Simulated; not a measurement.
# C2H3FGaN: the cost of one run

Method: RKS PBE0-D4/def2-SVP; program: unnamed code.

### Step 1. The starting structure

SMILES `F[C]1=N[CH2][GaH]1`, 8 atoms, charge 0, spin multiplicity 1.

Atoms are counted from 1 here; the program's logs count them from 0.

Bond lengths: F1–C2 1.334 Å, C2–N3 1.285 Å, C2–Ga5 2.028 Å, N3–C4 1.473 Å, C4–Ga5 2.044 Å, C4–H6 1.110 Å, C4–H7 1.110 Å, Ga5–H8 1.590 Å. Angles: F1–C2–N3 121.0°, F1–C2–Ga5 142.8°, N3–C2–Ga5 96.3°, C2–N3–C4 107.6°, N3–C4–Ga5 89.9°, N3–C4–H6 111.8°, N3–C4–H7 111.8°, Ga5–C4–H6 117.3°, Ga5–C4–H7 117.4°, H6–C4–H7 107.7°, C2–Ga5–C4 66.3°, C2–Ga5–H8 142.2°, C4–Ga5–H8 151.5°.

As a file:

```xyz
8
charge 0, multiplicity 1
F     1.41686   -1.92043    1.10196
C     0.69138   -0.95295    0.53858
N     1.22083    0.17672    0.23050
C     0.16452    1.01555   -0.36213
Ga   -1.17578   -0.50864   -0.11800
H    -0.00409    1.94115    0.22614
H     0.41136    1.31641   -1.40131
H    -2.63298   -1.12491   -0.27166
```

### Step 2. Relaxation

input.yaml reads:

```yaml
crystal:
  periodic: [false, false, false]
  atoms:
    - { symbol: F, position_ang: [1.416857, -1.920425, 1.101961] }
    - { symbol: C, position_ang: [0.691383, -0.952953, 0.53858] }
    - { symbol: "N", position_ang: [1.220828, 0.176715, 0.230502] }
    - { symbol: C, position_ang: [0.16452, 1.015554, -0.36213] }
    - { symbol: Ga, position_ang: [-1.175775, -0.508641, -0.117995] }
    - { symbol: H, position_ang: [-0.004092, 1.941148, 0.226144] }
    - { symbol: H, position_ang: [0.411358, 1.316415, -1.401305] }
    - { symbol: H, position_ang: [-2.632979, -1.124912, -0.271658] }
basis:
  gaussian: { orbitals: def2-SVP }
hamiltonian:
  xc: pbe0
  dispersion: d4
output:
  forces: true
relax:
  f_tol: 0.003
  max_steps: 120
```

The run is started by

```sh
dft run input.yaml --threads 1 --pin off --max-ram 2560MiB --backend cpu --events-out ev --progress --plain --runs-dir out
```

Q: Estimate wall time and peak memory on 1 thread of Arm Neoverse V2, shared host.

About 35 s, with a peak of 0.23 GiB.
